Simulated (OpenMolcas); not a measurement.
# GeSiH4F (SMILES F[SiH][GeH3]), step by step, part 2 of 4

OpenMolcas 26.06. The steps go on from the part before.

### 4 An energy scan at CASPT2(3,3)/ANO-R1 (sfX2C, RICD fitting, ipea shift 0.25 Eh, pt2 variant SS) (run 3)

Input file step3.inp:

```
>>> EXPORT MOLCAS_PRINT=2
>>> COPY $CurrDir/step2.RasOrb $Project.RasOrb
>>> ForEach K in (1, 2, 3, 4, 5, 6, 7, 8, 9)

&GATEWAY
  Coord = $CurrDir/point$K.xyz
  Basis = ANO-R1
  Group = NoSym
  RICD

&SEWARD

&RASSCF
  FileOrb = $Project.RasOrb
  Spin = 2
  Nactel = 3 0 0
  Inactive = 28
  Ras2 = 3
  OrbListing = Nothing

&CASPT2
  Imaginary = 0.2
  Frozen = 15
>>> EndDo
```

Started as:

```
$ export MOLCAS_MEM=1860
$ pymolcas step3.inp > step3.log
```

Standard output:

```text
--- Start Module: gateway ---

                                              &GATEWAY

                       available to each process: 1.9 GB of memory, 1 thread

++    Symmetry information:
      ---------------------

                    Character Table for C1

                             E
                    a        1  x, y, xy, Rz, z, xz, Ry, yz, Rx, I
--

++    Basis set information:
      ----------------------

      Basis set label: F.ANO-R...3S2P1D.

      Electronic valence basis set:
      ------------------
      Associated Effective Charge   9.000000 au
      Associated Actual Charge      9.000000 au
      Nuclear Model: Finite nucleus - Gaussian distribution
        Gaussian exponent, Xi/bohr**(-2):  5.35469E+08

      Shell  nPrim  nBasis  Cartesian Spherical Contaminant
         s      13       3        X
         p       8       2        X
         d       4       1                 X

      Basis set label: SI.ANO-R...4S3P1D.

      Electronic valence basis set:
      ------------------
      Associated Effective Charge  14.000000 au
      Associated Actual Charge     14.000000 au
      Nuclear Model: Finite nucleus - Gaussian distribution
        Gaussian exponent, Xi/bohr**(-2):  4.34677E+08

      Shell  nPrim  nBasis  Cartesian Spherical Contaminant
         s      16       4        X
         p      11       3        X
         d       7       1                 X

      Basis set label: GE.ANO-R...5S4P3D1F.

      Electronic valence basis set:
      ------------------
      Associated Effective Charge  32.000000 au
      Associated Actual Charge     32.000000 au
      Nuclear Model: Finite nucleus - Gaussian distribution
        Gaussian exponent, Xi/bohr**(-2):  2.52356E+08

      Shell  nPrim  nBasis  Cartesian Spherical Contaminant
         s      20       5        X
         p      15       4        X
         d       9       3                 X
         f       6       1                 X

      Basis set label: H.ANO-R...2S1P.

      Electronic valence basis set:
      ------------------
      Associated Effective Charge   1.000000 au
      Associated Actual Charge      1.000000 au
      Nuclear Model: Finite nucleus - Gaussian distribution
        Gaussian exponent, Xi/bohr**(-2):  2.12482E+09

      Shell  nPrim  nBasis  Cartesian Spherical Contaminant
         s       7       2        X
         p       4       1        X
--

++    Molecular structure info:
      -------------------------

                    ************************************************
                    **** Cartesian Coordinates / bohr, angstrom ****
                    ************************************************

     Center  Label                x              y              z                     x              y              z
        1      F1              -1.574937      -3.272783       2.385953             -0.833421      -1.731882       1.262592
        2      SI2             -1.663715      -2.155233      -0.112250             -0.880400      -1.140500      -0.059400
        3      GE3              0.630791       1.726076      -0.154202              0.333800       0.913400      -0.081600
        4      H4              -0.614917      -4.079352      -1.892939             -0.325400      -2.158700      -1.001700
        5      H5               0.547454       2.768827      -2.864825              0.289700       1.465200      -1.516000
        6      H6              -0.625499       3.637156       1.631023             -0.331000       1.924700       0.863100
        7      H7               3.406609       1.370996       0.643263              1.802700       0.725500       0.340400

                    ***************************************
                    *    InterNuclear Distances / bohr    *
                    ***************************************

               1 F1            2 SI2           3 GE3           4 H4            5 H5            6 H6
    1 F1       0.000000
    2 SI2      2.738214        0.000000
    3 GE3      6.025463        4.508999        0.000000
    4 H4       4.458824        2.823662        6.186920        0.000000
    5 H5       8.281078        6.059067        2.905469        7.013788        0.000000
    6 H6       7.015597        6.137480        2.901296        8.483095        4.726781        0.000000
    7 H7       7.029755        6.221999        2.909845        7.232654        4.736600        4.729593

               7 H7
    7 H7       0.000000

                    *******************************************
                    *    InterNuclear Distances / angstrom    *
                    *******************************************

               1 F1            2 SI2           3 GE3           4 H4            5 H5            6 H6
    1 F1       0.000000
    2 SI2      1.449001        0.000000
    3 GE3      3.188538        2.386059        0.000000
    4 H4       2.359508        1.494217        3.273977        0.000000
    5 H5       4.382158        3.206320        1.537508        3.711537        0.000000
    6 H6       3.712494        3.247814        1.535300        4.489061        2.501305        0.000000
    7 H7       3.719986        3.292540        1.539824        3.827356        2.506501        2.502793

               7 H7
    7 H7       0.000000

[... 149 lines left out ...]
      Convergence after 37 iterations
[... 12 lines left out ...]
      conf/sym  111     Coeff  Weight
[... 14 lines left out ...]
      RASSCF energy for state  1                  -2488.58401644
[... 42 lines left out ...]
      Dipole Moment (debye):
[... 137 lines left out ...]
      Imaginary shift                            0.20
[... 51 lines left out ...]
      Total energy:           -2489.3262987305
[... 291 lines left out ...]
                                         RASSCF iterations: Energy and convergence statistics
[... 22 lines left out ...]
      energy=   -2488.608033
[... 11 lines left out ...]
++    Final optimization conditions:
[... 17 lines left out ...]
      Von Neumann Entropy (Root   1) =  0.55722
[... 123 lines left out ...]
 ###    WARNING: User changed nr of frozen orbitals.                         ###
[... 87 lines left out ...]
      Reference energy:       -2488.6080329079
[... 228 lines left out ...]
      Nuclear repulsion energy =  237.83778030
[... 89 lines left out ...]
      printout of CI-coefficients larger than  0.05 for root  1
[... 9 lines left out ...]
      *                                                    Final results                                                     *
[... 19 lines left out ...]
::    RASSCF root number  1 Total energy:  -2488.59823704
[... 112 lines left out ...]
      Spin density orbitals for root   1 are written to the SPDORB.1 file
[... 97 lines left out ...]
  FINAL CASPT2 RESULT:
[... 28 lines left out ...]
::    CASPT2 Root  1     Total energy:  -2489.33358972
[... 289 lines left out ...]
      Note: transformation to natural orbitals
[... 8 lines left out ...]
      Natural orbitals and occupation numbers for root  1
[... 20 lines left out ...]
      Final state energy(ies):
[... 114 lines left out ...]
      Natural orbitals for root   1 are written to the RASORB.1 file
[... 72 lines left out ...]
 Compute H0 matrices for state    1
[... 33 lines left out ...]
      Reference weight:           0.86730
[... 303 lines left out ...]
      Convergence after 20 iterations
[... 12 lines left out ...]
      conf/sym  111     Coeff  Weight
[... 15 lines left out ...]
      RASSCF energy for state  1                  -2488.51007740
[... 42 lines left out ...]
      Dipole Moment (debye):
[... 136 lines left out ...]
      Imaginary shift                            0.20
[... 51 lines left out ...]
      Total energy:           -2489.2307456104
[... 294 lines left out ...]
                                         RASSCF iterations: Energy and convergence statistics
[... 22 lines left out ...]
      energy=   -2488.465228
[... 14 lines left out ...]
++    Final optimization conditions:
[... 17 lines left out ...]
      Von Neumann Entropy (Root   1) =  1.05289
[... 122 lines left out ...]
 ###    WARNING: User changed nr of frozen orbitals.                         ###
[... 88 lines left out ...]
      Reference energy:       -2488.4652276331
[... 233 lines left out ...]
      Nuclear repulsion energy =  208.08653371
[... 89 lines left out ...]
      printout of CI-coefficients larger than  0.05 for root  1
[... 9 lines left out ...]
      *                                                    Final results                                                     *
[... 19 lines left out ...]
::    RASSCF root number  1 Total energy:  -2488.44787185
[... 112 lines left out ...]
      Spin density orbitals for root   1 are written to the SPDORB.1 file
[... 98 lines left out ...]
  FINAL CASPT2 RESULT:
[... 30 lines left out ...]
::    CASPT2 Root  1     Total energy:  -2489.14522581
[... 289 lines left out ...]
      Note: transformation to natural orbitals
[... 8 lines left out ...]
      Natural orbitals and occupation numbers for root  1
[... 20 lines left out ...]
      Final state energy(ies):
[... 114 lines left out ...]
      Natural orbitals for root   1 are written to the RASORB.1 file
[... 72 lines left out ...]
 Compute H0 matrices for state    1
[... 34 lines left out ...]
      Reference weight:           0.87270
[... 304 lines left out ...]
      Convergence after 28 iterations
[... 12 lines left out ...]
      conf/sym  111     Coeff  Weight
[... 14 lines left out ...]
      RASSCF energy for state  1                  -2488.44841015
[... 42 lines left out ...]
      Dipole Moment (debye):
[... 66 lines left out ...]
      NBO located      0.999 non-bonded electrons on atom GE3
      NBO located      0.999 non-bonded electrons on atom GE3
      NBO located      1.001 non-bonded electrons on atom GE3
      NBO located      1.000 non-bonded electrons on atom GE3
      NBO located      1.000 non-bonded electrons on atom GE3
      NBO located      1.000 non-bonded electrons on atom GE3
      NBO located      1.000 non-bonded electrons on atom GE3
      NBO located      1.000 non-bonded electrons on atom GE3
      NBO located      1.000 non-bonded electrons on atom GE3
      The remaining    7.122 electrons are to be considered as diffuse
--

--

      Average orbitals are written to the RASORB file
      Natural orbitals for root   1 are written to the RASORB.1 file
      Spin density orbitals for root   1 are written to the SPDORB.1 file

--- Stop Module: rasscf /rc=_RC_ALL_IS_WELL_ ---
--- Module rasscf spent 12 seconds ---

--- Start Module: caspt2 ---

                                              &CASPT2

                       available to each process: 1.9 GB of memory, 1 thread

 ###############################################################################
 ###    WARNING: User changed nr of frozen orbitals.                         ###
 ###############################################################################

++    Wave function specifications:
      -----------------------------

      Number of closed shell electrons          26
      Number of electrons in active shells       3
      Max number of holes in RAS1 space          0
      Max number of electrons in RAS3 space      0
      Number of inactive orbitals               13
      Number of active orbitals                  3
      Number of secondary orbitals              60
      Spin quantum number                      0.5
      State symmetry                             1
      Number of CSFs                             8
      Number of CASSCF root(s) available         1
      CASPT2 state passed to geometry opt.       1
      A file JOBMIX will be created
      This is a CASSCF or RASSCF reference function
--

++    Orbital specifications:
      -----------------------

      Symmetry species                           1
                                                 a
      Frozen orbitals                           15
      Inactive orbitals                         13
      Active orbitals                            3
      Secondary orbitals                        60
      Deleted orbitals                           0
      Number of basis functions                 91
--

++    CASPT2 specifications:
      ----------------------

      Type of calculation                        SS-CASPT2
      Fock operator                              state-specific
      IPEA shift                                 0.25
      Real shift                                 0.00
      Imaginary shift                            0.20
      The input orbitals will be transformed to quasi-canonical
--

--------------------------------------------------------------------------------
 Estimated memory requirements:
  POLY3 :                   250248
  RHS:                      606164
  SIGMA :                   583060
  PRPCTL:                        0
 Available workspace:    232485276

++ CASPT2 computation for group   1

********************************************************************************
 Multi-State initialization phase begins for group   1
--------------------------------------------------------------------------------
********************************************************************************
 Compute H0 matrices for state    1
--------------------------------------------------------------------------------
--------------------------------------------------------------------------------
 H0 matrices have been computed.

********************************************************************************
  CASPT2 EQUATION SOLUTION
--------------------------------------------------------------------------------

  Total nr of CASPT2 parameters:
   Before reduction:      508491
   After  reduction:      499854

 Variance of |WF0>:       6.0991559643

 The contributions to the second order correlation energy in atomic units.
-----------------------------------------------------------------------------------------------------------------------------
  IT.      VJTU        VJTI        ATVX        AIVX        VJAI        BVAT        BJAT        BJAI        TOTAL       RNORM
-----------------------------------------------------------------------------------------------------------------------------
   1    -0.000001   -0.000138   -0.000002   -0.011834   -0.014503   -0.008423   -0.054758   -0.602374   -0.692033    0.005495
   2    -0.000001   -0.000152   -0.000002   -0.011883   -0.014584   -0.008576   -0.054918   -0.602641   -0.692758    0.001237
   3    -0.000001   -0.000154   -0.000002   -0.011874   -0.014584   -0.008563   -0.054893   -0.602610   -0.692682    0.000273
   4    -0.000001   -0.000155   -0.000002   -0.011874   -0.014583   -0.008560   -0.054887   -0.602601   -0.692664    0.000053
   5    -0.000001   -0.000155   -0.000002   -0.011874   -0.014583   -0.008560   -0.054888   -0.602602   -0.692666    0.000010
   6    -0.000001   -0.000155   -0.000002   -0.011874   -0.014583   -0.008560   -0.054889   -0.602602   -0.692667    0.000002
-----------------------------------------------------------------------------------------------------------------------------

  FINAL CASPT2 RESULT:

      Reference energy:       -2488.4484101548
      E2 (Non-variational):      -0.6926665037
      Shift correction:          -0.0022497305
      E2 (Variational):          -0.6949162343
      Total energy:           -2489.1433263891
      Residual norm:              0.0000003576
      Reference weight:           0.87282

      Contributions to the CASPT2 correlation energy
      Active & Virtual Only:         -0.0085623020
      One Inactive Excited:          -0.0667641390
      Two Inactive Excited:          -0.6173400627

++ Denominators, etc.
--------------------------------------------------------------------------------------------------------------
 Report on small energy denominators, large coefficients, and large energy contributions.
CASE  SYMM ACTIVE-MIX  NON-ACTIVE INDICES          DENOMINATOR     RHS VALUE       COEFFICIENT     CONTRIBUTION
VJTU     1  Mu1.0001  In1.025                       0.28582652      0.00000271     -0.00006171     -0.00000000
VJTU     1  Mu1.0001  In1.026                       0.16311368      0.00000229     -0.00001503     -0.00000000
VJTU     1  Mu1.0001  In1.027                       0.16243055     -0.00000163      0.00001971     -0.00000000
[... 9 lines of this table left out ...]
BJAIM    1  Se1.078 In1.023 Se1.078 In1.024         7.54280242     -0.26997189      0.03576685     -0.00965604
--

   (Skipping property calculation,
    use PROP keyword to activate)
--

  Total CASPT2 energies:
::    CASPT2 Root  1     Total energy:  -2489.14332639

  A NEW JOBIPH FILE NAMED 'JOBMIX' IS PREPARED.
********************************************************************************
--- Stop Module: caspt2 /rc=_RC_ALL_IS_WELL_ ---
--- Module caspt2 spent 3 seconds ---

>>> END FOREACH

.##################.
.# Happy landing! #.
.##################.

    Timing: Wall=238.57 User=221.36 System=15.59
```

Run time: 4 min. Hardware: 1 thread of Intel Xeon Platinum 8259CL at 2.50GHz (Skylake/Cascade Lake), shared host; peak memory 0.16 GiB.

The scan, from its lowest point:

```csv
Si2–F1 (Å),energy (kJ/mol)
1.449,56.3
1.610,0.0
1.771,37.2
2.013,151.4
2.335,307.2
2.737,447.7
3.220,531.7
3.864,535.0
4.830,536.7
```

(Part 2 of 4 ends here.)
